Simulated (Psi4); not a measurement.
**InSiNH6 (SMILES N[SiH2][InH2]): levels of theory compared**

Aim: a comparison of 6 runs (B2PLYP/def2-SVP, M06-L/def2-SVP, PBE0/def2-SVP, TPSS/def2-SVP, r2SCAN/def2-SVP, wB97M-V/def2-SVP) of InSiNH6. 

Program for the calculation: Psi4 1.11.

2 further runs of the same task are left out: 2 set aside as unsound or not needed. Runs told in other sessions of the task aren't counted.

## Step 1: Starting point

The species is InSiNH6 (9 atoms), meant as a singlet with charge 0. As SMILES, `N[SiH2][InH2]`. One bond was lengthened or shortened from a relaxed shape.

Bond lengths: N1–Si2 1.988 Å, Si2–In3 2.572 Å, N1–H4 1.007 Å, N1–H5 1.008 Å, Si2–H6 1.491 Å, Si2–H7 1.501 Å, In3–H8 1.735 Å, In3–H9 1.730 Å. Some angles: N1–Si2–In3 109.0°, N1–Si2–H6 107.5°, N1–Si2–H7 115.0°, In3–Si2–H6 111.6°, In3–Si2–H7 108.8°, Si2–N1–H4 119.3°, Si2–N1–H5 120.1°, Si2–In3–H8 120.6°, Si2–In3–H9 122.7°, H6–Si2–H7 104.9°.

## Step 2: The energy at B2PLYP/def2-SVP (core potential, density fitting for correlation) (run 1)

Input file h6innsi.xyz:

```xyz
9
H6InNSi
N     -1.081293     0.568510    -1.511553
Si     0.373800     0.744000    -0.168700
In     0.267200    -1.255400     1.446100
H     -1.285393    -0.337090    -1.901753
H     -1.225493     1.293110    -2.197653
H      0.170000     2.036500     0.545200
H      1.758900     0.832100    -0.740700
H     -0.551200    -2.716800     0.991900
H      1.004100    -1.233700     3.011600
```

Input file h6innsi_ase.py:

```python
import numpy as np
from ase.calculators.psi4 import Psi4
from ase.io import read

a = read('h6innsi.xyz')
calc = Psi4(atoms=a, method='b2plyp', basis='def2-SVP', memory='2200MB', num_threads=1, charge=0, multiplicity=1, label='calc')
calc.psi4.set_options({'puream': True, 'e_convergence': 1e-09, 'd_convergence': 1e-08, 'scf_type': 'pk', 'dft_radial_points': 99, 'dft_spherical_points': 590, 'num_frozen_docc': 10})
a.calc = calc

print(f'energy: {a.get_potential_energy():.6f} eV')
```

Run with:

```
python h6innsi_ase.py
```

calc.dat:

```text
[...]
    !!!  WARNING: ECP capability is in beta. Please check occupations closely.  !!!
[...]
  Running in c1 symmetry.
[...]
  Nuclear repulsion =  165.300744294457957
[...]
  Multiplicity = 1
[...]
  Nalpha       = 24
  Nbeta        = 24
[...]
    Number of basis functions: 88
[...]
   @RKS iter   1:  -537.06251882342190   -1.41092e+00   6.47077e-03 ADIIS/DIIS
[...]
   @RKS iter  11:  -537.21783317328618   -5.11591e-12   6.54656e-09 DIIS
[...]
    Orbital Energies [Eh]
    ---------------------
    Doubly Occupied:
       1A    -67.241401     2A    -14.811292     3A     -5.648352
       4A     -4.972192     5A     -3.905918     6A     -3.905431
       7A     -3.905270     8A     -3.319933     9A     -3.309189
      10A     -3.308555    11A     -0.910384    12A     -0.882136
      13A     -0.875929    14A     -0.874797    15A     -0.872440
      16A     -0.869483    17A     -0.595869    18A     -0.527696
      19A     -0.468659    20A     -0.426761    21A     -0.401650
      22A     -0.334911    23A     -0.304302    24A     -0.288082
[...]
  @RKS Final Energy:  -537.21783317328618
   => Energetics <=
    Nuclear Repulsion Energy =            165.3007442944579566
    One-Electron Energy =               -1143.1828316160026588
    Two-Electron Energy =                 463.0512006088962380
    DFT Exchange-Correlation Energy =     -22.3869464606377164
    Empirical Dispersion Energy =           0.0000000000000000
    VV10 Nonlocal Energy =                  0.0000000000000000
    Total Energy =                       -537.2178331732861807
[...]
 Multipole Moments:
 ------------------------------------------------------------------------------------
     Multipole            Electronic (a.u.)      Nuclear  (a.u.)        Total (a.u.)
 ------------------------------------------------------------------------------------
 L = 1.  Multiply by 2.5417464519 to convert [e a0] to [Debye]
 Dipole X            :          8.6442558           -8.4671095            0.1771463
 Dipole Y            :        -41.5295879           41.5038544           -0.0257335
 Dipole Z            :         45.3251389          -45.5525695           -0.2274306
 Magnitude           :                                                    0.2894265
[...]
```

Standard output:

```text
energy: -14621.788921 eV
```

Run time: 11 s. Hardware: 1 thread of Intel Xeon 6975P-C (Granite Rapids), shared host; peak memory 1.3 GiB.

## Step 3: A single-point energy at M06-L/def2-SVP (core potential) (run 2)

Input file calc.py:

```python
import psi4

psi4.set_memory(2200000000)
psi4.set_num_threads(1)
psi4.set_output_file('psi4.out', False)

mol = psi4.geometry("""
0 1
N
Si 1 1.987799
In 2 2.572264 1 108.97362
H 1 1.006988 2 119.30977 3 -40.8945
H 1 1.008252 4 110.71015 2 145.73306
H 2 1.490552 1 107.45883 4 -161.93911
H 2 1.501149 6 104.93763 1 122.89153
H 3 1.735444 2 120.64998 6 138.98249
H 3 1.7304 8 116.62594 2 -179.41458
symmetry c1
no_reorient
no_com
""")

psi4.set_options({
    'basis': 'def2-SVP',
    'puream': True,
    'e_convergence': 1e-09,
    'd_convergence': 1e-08,
    'scf_type': 'pk',
    'dft_radial_points': 99,
    'dft_spherical_points': 590,
})

energy_value, wavefunction = psi4.energy("m06-l", molecule=mol, return_wfn=True)
print('E =', round(energy_value, 9))
```

Run with:

```
python calc.py
```

psi4.out:

```text
[...]
    !!!  WARNING: ECP capability is in beta. Please check occupations closely.  !!!
[...]
  Running in c1 symmetry.
[...]
  Nuclear repulsion =  165.300753188358442
[...]
  Multiplicity = 1
[...]
  Nalpha       = 24
  Nbeta        = 24
[...]
    Number of basis functions: 88
[...]
   @RKS iter   1:  -537.67149437407454   -1.04476e+00   8.65284e-03 DIIS/ADIIS
[...]
   @RKS iter  13:  -537.94927501027428   -1.93268e-12   3.74220e-09 DIIS
[...]
    Orbital Energies [Eh]
    ---------------------
    Doubly Occupied:
       1A    -65.823825     2A    -14.150901     3A     -5.257946
       4A     -4.591380     5A     -3.569839     6A     -3.567856
       7A     -3.567761     8A     -3.016569     9A     -3.001976
      10A     -3.000852    11A     -0.764935    12A     -0.722380
      13A     -0.716216    14A     -0.714600    15A     -0.711349
      16A     -0.708064    17A     -0.486740    18A     -0.420838
      19A     -0.379320    20A     -0.337648    21A     -0.317210
      22A     -0.260636    23A     -0.237462    24A     -0.196351
[...]
  @RKS Final Energy:  -537.94927501027428
   => Energetics <=
    Nuclear Repulsion Energy =            165.3007531883584420
    One-Electron Energy =               -1143.4288285264772185
    Two-Electron Energy =                 487.0655884682740862
    DFT Exchange-Correlation Energy =     -46.8867881404295588
    Empirical Dispersion Energy =           0.0000000000000000
    VV10 Nonlocal Energy =                  0.0000000000000000
    Total Energy =                       -537.9492750102742775
[...]
 Multipole Moments:
 ------------------------------------------------------------------------------------
     Multipole            Electronic (a.u.)      Nuclear  (a.u.)        Total (a.u.)
 ------------------------------------------------------------------------------------
 L = 1.  Multiply by 2.5417464519 to convert [e a0] to [Debye]
 Dipole X            :         -0.3947980            0.6368947            0.2420968
 Dipole Y            :        -52.4424882           52.5313880            0.0888998
 Dipole Z            :         33.2679120          -33.3068360           -0.0389241
 Magnitude           :                                                    0.2608239
[...]
```

Standard output:

```text
E = -537.94927501
```

Wall time 26 s (1 thread of Intel Xeon 6975P-C (Granite Rapids), shared host); peak memory 1.1 GiB.

## Step 4: Energy and gradient at PBE0/def2-SVP (core potential) (run 3)

Input file calc.py:

```python
import psi4

psi4.set_memory('2200 MB')
psi4.set_num_threads(1)
psi4.core.set_output_file('output.dat', False)

mol = psi4.geometry("""
0 1
N
Si 1 1.987799
In 2 2.572264 1 108.97362
H 1 1.006988 2 119.30977 3 -40.8945
H 1 1.008252 4 110.71015 2 145.73306
H 2 1.490552 1 107.45883 4 -161.93911
H 2 1.501149 6 104.93763 1 122.89153
H 3 1.735444 2 120.64998 6 138.98249
H 3 1.7304 8 116.62594 2 -179.41458
symmetry c1
""")

psi4.set_options({
    'reference': 'rks',
    'puream': True,
    'e_convergence': 1e-09,
    'd_convergence': 1e-08,
    'scf_type': 'pk',
    'dft_radial_points': 99,
    'dft_spherical_points': 590,
})

e_tot, wfn = psi4.gradient('pbe0/def2-SVP', return_wfn=True)
psi4.oeprop(wfn, 'WIBERG_LOWDIN_INDICES', 'MAYER_INDICES', 'MULLIKEN_CHARGES')
print('gradient / Eh bohr^-1')
print(e_tot.np.round(6))
print(f'energy = {wfn.energy():.10f} Eh')
```

Run with:

```
python calc.py
```

output.dat:

```text
[...]
    !!!  WARNING: ECP capability is in beta. Please check occupations closely.  !!!
[...]
  Running in c1 symmetry.
[...]
  Nuclear repulsion =  165.300753188358442
[...]
  Multiplicity = 1
[...]
  Nalpha       = 24
  Nbeta        = 24
[...]
    Number of basis functions: 88
[...]
   @RKS iter   1:  -537.40668451717681   -1.16698e+00   7.66331e-03 ADIIS/DIIS
[...]
   @RKS iter  12:  -537.62362672390861   -2.27374e-12   3.04405e-09 DIIS
[...]
    Orbital Energies [Eh]
    ---------------------
    Doubly Occupied:
       1A    -66.259803     2A    -14.362052     3A     -5.346873
       4A     -4.719517     5A     -3.684806     6A     -3.683752
       7A     -3.683529     8A     -3.121335     9A     -3.109420
      10A     -3.108718    11A     -0.819054    12A     -0.790960
      13A     -0.784730    14A     -0.783574    15A     -0.781428
      16A     -0.778280    17A     -0.536749    18A     -0.472793
      19A     -0.424870    20A     -0.380279    21A     -0.355430
      22A     -0.296612    23A     -0.271067    24A     -0.240562
[...]
  @RKS Final Energy:  -537.62362672390861
   => Energetics <=
    Nuclear Repulsion Energy =            165.3007531883584420
    One-Electron Energy =               -1143.3356005501677828
    Two-Electron Energy =                 475.7300991634884895
    DFT Exchange-Correlation Energy =     -35.3188785255877065
    Empirical Dispersion Energy =           0.0000000000000000
    VV10 Nonlocal Energy =                  0.0000000000000000
    Total Energy =                       -537.6236267239086146
[...]
 Multipole Moments:
 ------------------------------------------------------------------------------------
     Multipole            Electronic (a.u.)      Nuclear  (a.u.)        Total (a.u.)
 ------------------------------------------------------------------------------------
 L = 1.  Multiply by 2.5417464519 to convert [e a0] to [Debye]
 Dipole X            :         -0.3869916            0.6368947            0.2499031
 Dipole Y            :        -52.4146671           52.5313880            0.1167209
 Dipole Z            :         33.2420427          -33.3068360           -0.0647934
 Magnitude           :                                                    0.2833258
[...]
  -Total Gradient:
     Atom            X                  Y                   Z
    ------   -----------------  -----------------  -----------------
       1        0.011876510049     0.003737356319    -0.071083905264
       2       -0.004025623519    -0.000191612592     0.068580972248
       3        0.000014079723     0.001788683712     0.002652312038
       4       -0.006950288451     0.004494450978    -0.001653304652
       5       -0.001542254922    -0.007394235279    -0.001387390604
       6        0.002060408695    -0.001199112862     0.002464710452
       7       -0.001514333561    -0.001114542001     0.001362234476
       8       -0.000476069127     0.000587929121     0.000756178349
       9        0.000563689944    -0.000704294888    -0.001689160273
[...]
  Mulliken Charges: (a.u.)
   Center  Symbol    Alpha    Beta     Spin     Total
       1     N     3.74874  3.74874  0.00000 -0.49747
       2    SI     6.83345  6.83345  0.00000  0.33311
       3    IN    10.37337 10.37337  0.00000  0.25327
       4     H     0.43365  0.43365  0.00000  0.13271
       5     H     0.43437  0.43437  0.00000  0.13126
       6     H     0.53147  0.53147  0.00000 -0.06295
       7     H     0.54162  0.54162  0.00000 -0.08324
       8     H     0.55287  0.55287  0.00000 -0.10575
       9     H     0.55047  0.55047  0.00000 -0.10093
   Total alpha = 24.00000, Total beta = 24.00000, Total charge = -0.00000
[...]
```

Standard output:

```text
gradient / Eh bohr^-1
[[ 1.1877e-02  3.7370e-03 -7.1084e-02]
 [-4.0260e-03 -1.9200e-04  6.8581e-02]
 [ 1.4000e-05  1.7890e-03  2.6520e-03]
 [-6.9500e-03  4.4940e-03 -1.6530e-03]
 [-1.5420e-03 -7.3940e-03 -1.3870e-03]
 [ 2.0600e-03 -1.1990e-03  2.4650e-03]
 [-1.5140e-03 -1.1150e-03  1.3620e-03]
 [-4.7600e-04  5.8800e-04  7.5600e-04]
 [ 5.6400e-04 -7.0400e-04 -1.6890e-03]]
energy = -537.6236267239 Eh
```

Wall time 16 s (1 thread of Intel Xeon 6975P-C (Granite Rapids), shared host); peak memory 1.3 GiB.

Runs 4 to 5 aren't shown in full; the table further down has their settings and results.

## Step 5: The energy at wB97M-V/def2-SVP (core potential) (run 6)

Input file run.py:

```python
import psi4

psi4.set_memory('2200 MB')
psi4.set_num_threads(1)
psi4.core.set_output_file('h6innsi.out', False)

mol = psi4.geometry("""
0 1
N     -2.04334763     1.07432820    -2.85642119
Si     0.70637963     1.40595624    -0.31879680
In     0.50493482    -2.37236218     2.73273295
H     -2.42904073    -0.63700778    -3.59379233
H     -2.31584614     2.44362375    -4.15296229
H      0.32125344     3.84842725     1.03027868
H      3.32383928     1.57244111    -1.39972014
H     -1.04161704    -5.13400794     1.87441934
H      1.89747400    -2.33135512     5.69109920
units bohr
symmetry c1
no_reorient
no_com
""")

options = {'basis': 'def2-SVP', 'reference': 'rks', 'puream': True, 'e_convergence': 1e-09, 'd_convergence': 1e-08, 'scf_type': 'pk', 'dft_radial_points': 99, 'dft_spherical_points': 590}
psi4.set_options(options)

e = psi4.energy("wb97m-v", molecule=mol)
print('E =', round(e, 9))
```

Run with:

```
python run.py
```

h6innsi.out:

```text
[...]
    !!!  WARNING: ECP capability is in beta. Please check occupations closely.  !!!
[...]
  Running in c1 symmetry.
[...]
  Nuclear repulsion =  165.300744260024516
[...]
  Multiplicity = 1
[...]
  Nalpha       = 24
  Nbeta        = 24
[...]
    Number of basis functions: 88
[...]
   @RKS iter   1:  -537.54703577790622   -1.53129e+00   6.32109e-03 ADIIS/DIIS
[...]
   @RKS iter  12:  -537.69807250157123   -2.84217e-12   2.86673e-09 DIIS
[...]
    Orbital Energies [Eh]
    ---------------------
    Doubly Occupied:
       1A    -66.417921     2A    -14.483227     3A     -5.459810
       4A     -4.827053     5A     -3.778162     6A     -3.777223
       7A     -3.776992     8A     -3.227742     9A     -3.215876
      10A     -3.215146    11A     -0.914077    12A     -0.890557
      13A     -0.884480    14A     -0.883212    15A     -0.881103
      16A     -0.878128    17A     -0.633668    18A     -0.560971
      19A     -0.515349    20A     -0.463385    21A     -0.438139
      22A     -0.375615    23A     -0.345444    24A     -0.325704
[...]
  @RKS Final Energy:  -537.69807250157123
   => Energetics <=
    Nuclear Repulsion Energy =            165.3007442600245156
    One-Electron Energy =               -1143.0872803777574518
    Two-Electron Energy =                 473.5338756650021423
    DFT Exchange-Correlation Energy =     -33.6350968701644817
    Empirical Dispersion Energy =           0.0000000000000000
    VV10 Nonlocal Energy =                  0.1896848213239921
    Total Energy =                       -537.6980725015712324
[...]
 Multipole Moments:
 ------------------------------------------------------------------------------------
     Multipole            Electronic (a.u.)      Nuclear  (a.u.)        Total (a.u.)
 ------------------------------------------------------------------------------------
 L = 1.  Multiply by 2.5417464519 to convert [e a0] to [Debye]
 Dipole X            :         -5.7941718            5.9455754            0.1514036
 Dipole Y            :         22.8060201          -22.8537998           -0.0477796
 Dipole Z            :        -32.6003467           32.3786109           -0.2217358
 Magnitude           :                                                    0.2727137
[...]
```

Standard output:

```text
E = -537.698072502
```

Wall time 2.1 min (1 thread of Intel Xeon 6975P-C (Granite Rapids), shared host); peak memory 1.2 GiB.

## Step 6: Overview of the runs

```
run                                                              level  fitting correlation  frozen core orbitals  energy (Eh)  HOMO energy (eV)  LUMO energy (eV)  HOMO–LUMO gap (eV)  wall time
  1  B2PLYP/def2-SVP (core potential, density fitting for correlation)      density fitting                    10  -537.340836             -7.84             -1.10                6.74       11 s
  2                                    M06-L/def2-SVP (core potential)                    –                     0  -537.949275             -5.34             -2.37                2.98       26 s
  3                                     PBE0/def2-SVP (core potential)                    –                     0  -537.623627             -6.55             -2.03                4.52       16 s
  4                                     TPSS/def2-SVP (core potential)                    –                     0  -537.776210             -5.19             -2.59                2.60       35 s
  5                                   r2SCAN/def2-SVP (core potential)                    –                     0  -537.823008             -5.42             -2.51                2.91       33 s
  6                                  wB97M-V/def2-SVP (core potential)                    –                     0  -537.698073             -8.86             -0.43                8.44    2.1 min
```

## Step 7: What came out

| quantity | value |
| --- | --- |
| run 6: total energy | -537.69807 Eh |
| run 6: dipole moment | 0.69 D |
| run 6: HOMO energy | -8.86 eV |
| run 6: LUMO energy | -0.43 eV |
| run 6: HOMO–LUMO gap | 8.44 eV |

**Reading.** Over runs 2, 3, 4, 5, 6 the dipole moment (its size) runs from 0.66 D (M06-L/def2-SVP) to 0.75 D (TPSS/def2-SVP). The HOMO–LUMO gap runs from 2.60 eV (TPSS/def2-SVP) to 8.44 eV (wB97M-V/def2-SVP). Totals of different functionals can't be ranked against each other. All runs together took 4.1 min, the longest 2.1 min.
